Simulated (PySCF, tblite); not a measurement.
# C4H10GeO: geometry, infrared bands and NMR shifts

Aim: predict the infrared bands and NMR shifts of C4H10GeO (`C=C([CH2][GeH3])OC`).

The runs use tblite 0.8.0 and PySCF 2.14.0, with density-fitted response routines of our own; the level of theory stands in each step. All values are computed, except where a source is named. Atoms are numbered from 0 throughout.

## 1. The molecule as given

16 atoms, charge 0, multiplicity 1; geometry from: force field or distance geometry start.

Bonds of the start (Å): C0–C1 1.33, C1–C2 1.49, C2–Ge3 1.95, C1–O4 1.35, O4–C5 1.41, C0–H6 1.07, C0–H7 1.08, C2–H8 1.11, C2–H9 1.11, Ge3–H10 1.55, Ge3–H11 1.54, Ge3–H12 1.54, C5–H13 1.12, C5–H14 1.11, C5–H15 1.12.

## 2. Relaxing the molecule with GFN2-xTB

Job settings and geometry (Å):

```
{"job": {"kind": "relax", "xc": "GFN2-xTB", "basis": "xTB"}, "charge": 0, "multiplicity": 1}
C     -0.537000    -0.557700     1.736100
C     -0.244200    -0.148000     0.502300
C      0.908300     0.794100     0.393900
Ge     2.345200     0.093600    -0.724200
O     -0.976100    -0.629600    -0.528900
C     -2.281900    -0.241500    -0.911000
H      0.002400    -0.207000     2.585500
H     -1.362700    -1.238800     1.841100
H      0.524500     1.699000    -0.131500
H      1.296000     1.064800     1.402700
H      3.694200     0.275500     0.019900
H      2.102600    -1.404600    -1.012200
H      2.324700     0.884100    -2.050800
H     -2.536200    -0.853400    -1.819400
H     -3.000600    -0.354300    -0.076300
H     -2.266700     0.832900    -1.238800
```

Command:

```
$ OMP_NUM_THREADS=1 python probes_run.py task.json out
```

One launch serves the whole session: the jobs run in the order shown.

Standard output:

```text
step      E/eV     max force
  0    -532.93032    2.438
  1    -533.09543    1.729
  2    -533.20755    0.873
  3    -533.27454    0.801
  4    -533.33417    0.510
  5    -533.35648    0.480
  6    -533.38756    0.430
  7    -533.40701    0.336
  8    -533.42380    0.349
  9    -533.43702    0.260
 10    -533.44690    0.289
 11    -533.45404    0.222
 12    -533.46101    0.269
 13    -533.46825    0.333
 14    -533.47490    0.262
 15    -533.47992    0.140
 16    -533.48394    0.138
 17    -533.48832    0.231
 18    -533.49299    0.302
 19    -533.49730    0.282
 20    -533.50132    0.215
 21    -533.50515    0.174
 22    -533.50867    0.176
 23    -533.51158    0.153
 24    -533.51394    0.120
 25    -533.51641    0.138
 26    -533.51930    0.158
 27    -533.52218    0.166
 28    -533.52473    0.129
 29    -533.52731    0.153
 30    -533.53074    0.169
 31    -533.53571    0.242
 32    -533.54173    0.243
 33    -533.54759    0.161
 34    -533.55351    0.169
 35    -533.56107    0.242
 36    -533.57112    0.343
 37    -533.58290    0.348
 38    -533.59385    0.272
 39    -533.60168    0.333
 40    -533.60246    0.481
 41    -533.61725    0.321
 42    -533.62661    0.236
 43    -533.63854    0.278
 44    -533.64889    0.252
 45    -533.66143    0.344
 46    -533.67442    0.346
 47    -533.68546    0.343
 48    -533.69663    0.201
 49    -533.70298    0.174
 50    -533.70710    0.142
 51    -533.71217    0.134
 52    -533.71592    0.140
 53    -533.71953    0.172
 54    -533.72273    0.177
 55    -533.72605    0.182
 56    -533.72928    0.144
 57    -533.73330    0.174
 58    -533.73835    0.181
 59    -533.74356    0.193
 60    -533.74875    0.188
 61    -533.75463    0.198
 62    -533.76169    0.274
 63    -533.76932    0.244
 64    -533.77610    0.225
 65    -533.78139    0.160
 66    -533.78600    0.188
 67    -533.78535    0.449
 68    -533.79626    0.227
 69    -533.80232    0.158
 70    -533.81152    0.211
 71    -533.81691    0.233
 72    -533.82262    0.209
 73    -533.82855    0.169
 74    -533.83137    0.203
 75    -533.83527    0.145
 76    -533.83731    0.124
 77    -533.84055    0.084
 78    -533.84204    0.100
 79    -533.84424    0.101
 80    -533.84548    0.085
 81    -533.84636    0.057
 82    -533.84690    0.053
 83    -533.84738    0.051
 84    -533.84776    0.052
 85    -533.84815    0.047
 86    -533.84850    0.045
 87    -533.84873    0.032
 88    -533.84886    0.025
 89    -533.84898    0.025
 90    -533.84910    0.030
 91    -533.84922    0.025
 92    -533.84929    0.019
 93    -533.84933    0.020
 94    -533.84937    0.018
 95    -533.84942    0.016
 96    -533.84949    0.017
 97    -533.84955    0.019
 98    -533.84961    0.024
 99    -533.84968    0.026
100    -533.84980    0.028
101    -533.84998    0.031
102    -533.85020    0.030
103    -533.85039    0.030
104    -533.85055    0.033
105    -533.85068    0.035
106    -533.85084    0.035
107    -533.85105    0.033
108    -533.85129    0.032
109    -533.85157    0.039
110    -533.85188    0.044
111    -533.85221    0.043
112    -533.85253    0.036
113    -533.85283    0.042
114    -533.85315    0.042
115    -533.85347    0.035
116    -533.85371    0.031
117    -533.85383    0.024
118    -533.85390    0.020
119    -533.85395    0.018
120    -533.85406    0.028
121    -533.85416    0.028
122    -533.85429    0.027
123    -533.85441    0.023
124    -533.85451    0.030
125    -533.85461    0.030
126    -533.85473    0.030
127    -533.85488    0.027
128    -533.85502    0.020
129    -533.85511    0.022
130    -533.85518    0.028
131    -533.85526    0.022
132    -533.85534    0.022
133    -533.85541    0.021
134    -533.85547    0.021
135    -533.85552    0.017
136    -533.85556    0.012
137    -533.85558    0.010
138    -533.85560    0.010
139    -533.85561    0.011
140    -533.85563    0.015
141    -533.85566    0.016
142    -533.85570    0.016
143    -533.85574    0.011
144    -533.85575    0.010
145    -533.85576    0.007
```

Relaxation path: (not every step is listed)

```csv
step,energy from step 0 (eV),largest force (eV/Å)
0,0.0000,2.4379
1,-0.1651,1.7295
2,-0.2772,0.8730
3,-0.3442,0.8012
4,-0.4038,0.5096
5,-0.4262,0.4803
6,-0.4572,0.4299
7,-0.4767,0.3363
8,-0.4935,0.3489
21,-0.5748,0.1739
34,-0.6232,0.1692
47,-0.7551,0.3431
60,-0.8184,0.1880
73,-0.8982,0.1688
86,-0.9182,0.0454
99,-0.9194,0.0256
112,-0.9222,0.0356
125,-0.9243,0.0305
138,-0.9253,0.0105
140,-0.9253,0.0148
141,-0.9253,0.0157
142,-0.9254,0.0162
143,-0.9254,0.0114
144,-0.9254,0.0099
145,-0.9254,0.0075
```

Distances of close pairs at the start and the end, largest changes first:

| bond | before (Å) | after (Å) | change (Å) |
| --- | --- | --- | --- |
| Ge3–H12 | 1.544 | 1.490 | -0.054 |
| Ge3–H11 | 1.545 | 1.491 | -0.053 |
| Ge3–H10 | 1.551 | 1.504 | -0.047 |
| C5–H13 | 1.124 | 1.088 | -0.036 |
| C5–H15 | 1.123 | 1.095 | -0.029 |
| C2–Ge3 | 1.951 | 1.976 | +0.025 |
| C2–H9 | 1.114 | 1.090 | -0.024 |
| C2–H8 | 1.115 | 1.092 | -0.022 |

The end geometry stands in the next job.

## 3. Infrared spectrum with GFN2-xTB

Job settings and geometry (Å):

```
{"job": {"kind": "ir", "xc": "GFN2-xTB", "basis": "xTB"}, "charge": 0, "multiplicity": 1}
C     -1.085983     0.111369     1.692854
C     -0.255211     0.155992     0.661493
C      1.174918     0.586573     0.731410
Ge     2.065204     0.099738    -0.963934
O     -0.553801    -0.182481    -0.629401
C     -1.862526    -0.591289    -0.934524
H     -0.742362     0.401342     2.668301
H     -2.111451    -0.201598     1.621192
H      1.229728     1.667497     0.879173
H      1.668583     0.127338     1.588209
H      3.527213     0.433702    -0.848210
H      1.980265    -1.361764    -1.248496
H      1.546828     0.858961    -2.136981
H     -1.873128    -0.800148    -2.002603
H     -2.132275    -1.496738    -0.381903
H     -2.583600     0.200451    -0.707992
```

Standard output:

```text
mode    cm-1     km/mol
  1      26.0      0.36
  2     130.6      3.60
  3     146.9      7.15
  4     213.3      0.82
  5     226.8      0.07
  6     302.3      9.19
  7     335.8      1.34
  8     447.5     20.09
  9     488.1     29.54
 10     489.9     25.02
 11     559.3     19.80
 12     669.5     52.38
 13     702.2     23.78
 14     764.3    147.03
 15     782.2    380.21
 16     827.8     14.13
 17     857.8    129.74
 18     872.2     64.82
 19     885.4     88.43
 20     952.2      9.43
 21    1085.5     20.81
 22    1103.2      9.69
 23    1127.8      1.88
 24    1161.9      7.55
 25    1185.8     27.55
 26    1250.9    129.42
 27    1392.1      1.54
 28    1415.2      5.86
 29    1438.5      2.94
 30    1465.3      4.50
 31    1484.5      7.10
 32    1720.8    150.89
 33    1969.0    250.92
 34    2059.6    404.30
 35    2098.2    467.51
 36    2937.9     23.29
 37    2941.4     43.62
 38    2951.4     28.81
 39    2975.5     23.00
 40    3032.9     11.59
 41    3130.8     15.70
 42    3156.9     32.07
```

The strongest bands and the atoms that carry them (share of the mass-weighted mode):

| cm⁻¹ | km/mol | atoms |
| --- | --- | --- |
| 764 | 147.0 | C2 27 %, H8 22 %, H9 21 % |
| 782 | 380.2 | H12 35 %, H11 35 %, H10 26 % |
| 858 | 129.7 | H11 27 %, H12 23 %, H10 12 % |
| 1251 | 129.4 | C1 59 %, O4 13 % |
| 1721 | 150.9 | C1 56 %, C0 37 % |
| 1969 | 250.9 | H10 77 %, H11 12 %, H12 10 % |
| 2060 | 404.3 | H11 45 %, H12 32 %, H10 22 % |
| 2098 | 467.5 | H12 57 %, H11 42 % |

## 4. Nuclear shieldings: PBE0/pcSseg-1

The job, as its differences from that of step 3:

```diff
@@ -1,2 +1,2 @@
-{"job": {"kind": "ir", "xc": "GFN2-xTB", "basis": "xTB"}, "charge": 0, "multiplicity": 1}
+{"job": {"kind": "nmr", "xc": "PBE0", "basis": "pcSseg-1"}, "charge": 0, "multiplicity": 1}
 C     -1.085983     0.111369     1.692854
```

Level: GIAO PBE0/pcSseg-1 NMR shielding, non-relativistic, gas phase.

Standard output:

```text
coarse grid: 58040 points
cycle   1  E = -2309.7492079124  dE = -2.711e-02  |g| = 9.712e-01  |ddm| = 3.572e+00
cycle   2  E = -2309.7102693235  dE =  3.894e-02  |g| = 1.031e+00  |ddm| = 1.089e+00
cycle   3  E = -2309.8367397987  dE = -1.265e-01  |g| = 1.448e-01  |ddm| = 6.803e-01
cycle   4  E = -2309.8394600587  dE = -2.720e-03  |g| = 6.951e-02  |ddm| = 1.175e-01
cycle   5  E = -2309.8402626976  dE = -8.026e-04  |g| = 1.186e-02  |ddm| = 5.832e-02
cycle   6  E = -2309.8402937473  dE = -3.105e-05  |g| = 4.553e-03  |ddm| = 1.437e-02
cycle   7  E = -2309.8402985264  dE = -4.779e-06  |g| = 7.732e-04  |ddm| = 4.050e-03
final grid: 122800 points
cycle   8  E = -2309.8402878515  dE =  6.523e-08  |g| = 1.036e-03  |ddm| = 2.337e-03
cycle   9  E = -2309.8402875109  dE =  3.405e-07  |g| = 1.592e-03  |ddm| = 1.981e-03
cycle  10  E = -2309.8402880983  dE = -5.874e-07  |g| = 1.574e-04  |ddm| = 1.244e-03
cycle  11  E = -2309.8402881043  dE = -6.039e-09  |g| = 3.131e-05  |ddm| = 1.709e-04
cycle  12  E = -2309.8402881045  dE = -1.560e-10  |g| = 7.596e-06  |ddm| = 2.173e-05
converged SCF energy = -2309.8402881045

GIAO shielding tensors (ppm)
atom      isotropic    diamagn.    paramagn.     s11        s22        s33       span
  0 C      103.413     255.755    -152.343     16.291    123.634    170.312    154.021
  1 C       18.989     255.253    -236.265    -92.662     48.880    100.748    193.410
  2 C      166.676     252.881     -86.205    137.361    162.584    200.082     62.722
  3 Ge    1580.861    2753.969   -1173.108   1511.603   1554.094   1676.885    165.281
  4 O      197.650     403.584    -205.934    104.543    232.671    255.735    151.191
  5 C      131.465     245.003    -113.538    100.657    112.713    181.026     80.370
  6 H       27.520      31.464      -3.944     24.899     26.321     31.340      6.441
  7 H       27.695      32.142      -4.447     24.761     25.111     33.213      8.451
  8 H       29.229      30.747      -1.518     24.086     28.421     35.180     11.094
  9 H       29.484      31.113      -1.629     23.982     29.048     35.422     11.440
 10 H       28.407      28.546      -0.139     21.671     22.760     40.789     19.117
 11 H       28.158      29.495      -1.336     21.436     23.878     39.161     17.724
 12 H       28.043      29.602      -1.558     21.116     23.913     39.101     17.985
 13 H       27.725      29.479      -1.753     23.274     26.278     33.625     10.351
 14 H       28.257      30.151      -1.894     25.040     25.372     34.359      9.319
 15 H       28.255      29.953      -1.698     24.958     25.341     34.466      9.508
```

Run time: 29 s. Hardware: 1 thread of Arm Neoverse V1, shared host; peak memory 0.84 GiB.

Shifts follow as δ = σ(reference) − σ, with reference shieldings (ppm) from runs at the same level and on the same kind of geometry: 1H TMS 31.72, 13C TMS 186.9, 17O H2O 336.1, 73Ge GeMe4 1331. The references are single molecules in the gas phase, so shifts against H2O, NH3, PH3, H3PO4 or CFCl3 are not on the usual liquid scales and can be off by tens of ppm. Atoms listed in one row are averaged.

```
        atoms                                                  environment  σ (ppm)  δ (ppm)
           C1                                 alkene carbon bearing oxygen     19.0    167.9
           C0                β carbon of an enol-ether or enamine type C=C    103.4     83.5
           C5                                    methyl carbon bonded to O    131.5     55.5
           C2                                 allylic sp3 CH2 bonded to Ge    166.7     20.2
           H6  hydrogen on a β carbon of an enol-ether or enamine type C=C    27.52     4.20
           H7  hydrogen on a β carbon of an enol-ether or enamine type C=C    27.70     4.02
H13, H14, H15                      hydrogen on a methyl carbon bonded to O    28.08     3.64
H10, H11, H12                          hydrogen on a germanium bonded to C    28.20     3.51
       H8, H9                  hydrogen on an allylic sp3 CH2 bonded to Ge    29.36     2.36
          Ge3                                   germanium bonded to C, 3 H     1581     -250
           O4                                                 ether oxygen    197.6    138.4
```

Charges from the same density, by scheme (e):

```csv
atoms,Mulliken,IAO,Hirshfeld,ESP fit
C0,-0.18,-0.44,-0.17,-0.78
C1,0.08,0.22,0.08,0.43
C2,-0.47,-0.52,-0.15,-0.46
Ge3,0.29,0.50,0.28,0.33
O4,-0.52,-0.32,-0.08,-0.15
C5,-0.02,-0.21,-0.03,-0.31
```

Mayer bond orders: C0–C1 1.88, C1–C2 0.95, C2–Ge3 0.91, C1–O4 1.00, O4–C5 0.90.

## 5. Summary of results

| quantity | value |
| --- | --- |
| strongest single infrared mode (GFN2-xTB) | 2098 cm⁻¹, 468 km/mol |
| zero-point energy (GFN2-xTB) | 76.9 kcal/mol |
| 13C shifts against TMS (PBE0/pcSseg-1) | 167.9, 83.5, 55.5, 20.2 ppm |
| 1H shifts against TMS (PBE0/pcSseg-1, means over atoms taken as alike) | 4.20, 4.02, 3.64, 3.51, 2.36 ppm |
| 73Ge shifts against GeMe4 (PBE0/pcSseg-1) | -250 ppm |
| 17O shifts against H2O (PBE0/pcSseg-1) | 138.4 ppm |

What this shows: Over 145 steps the energy fell by 0.925 eV; of the close pairs, Ge3–H12 changed most, 1.544 to 1.490 Å. All 42 modes are real, so the xTB geometry is a minimum. The strongest single mode, at 2098 cm⁻¹, moves mainly H12 and H11. Unscaled tight-binding wavenumbers are off by several per cent, some by more. Its intensities can rank the bands wrongly. The most deshielded carbon is C1 (alkene carbon bearing oxygen), at 167.9 ppm: an sp2 carbon further deshielded by the attached heteroatom. At PBE0/pcSseg-1: The widest tensor belongs to C1: span 193 ppm, with a paramagnetic part of -236 ppm. Spin-orbit coupling is left out, which matters for shieldings and couplings at and beside the heavy atoms.
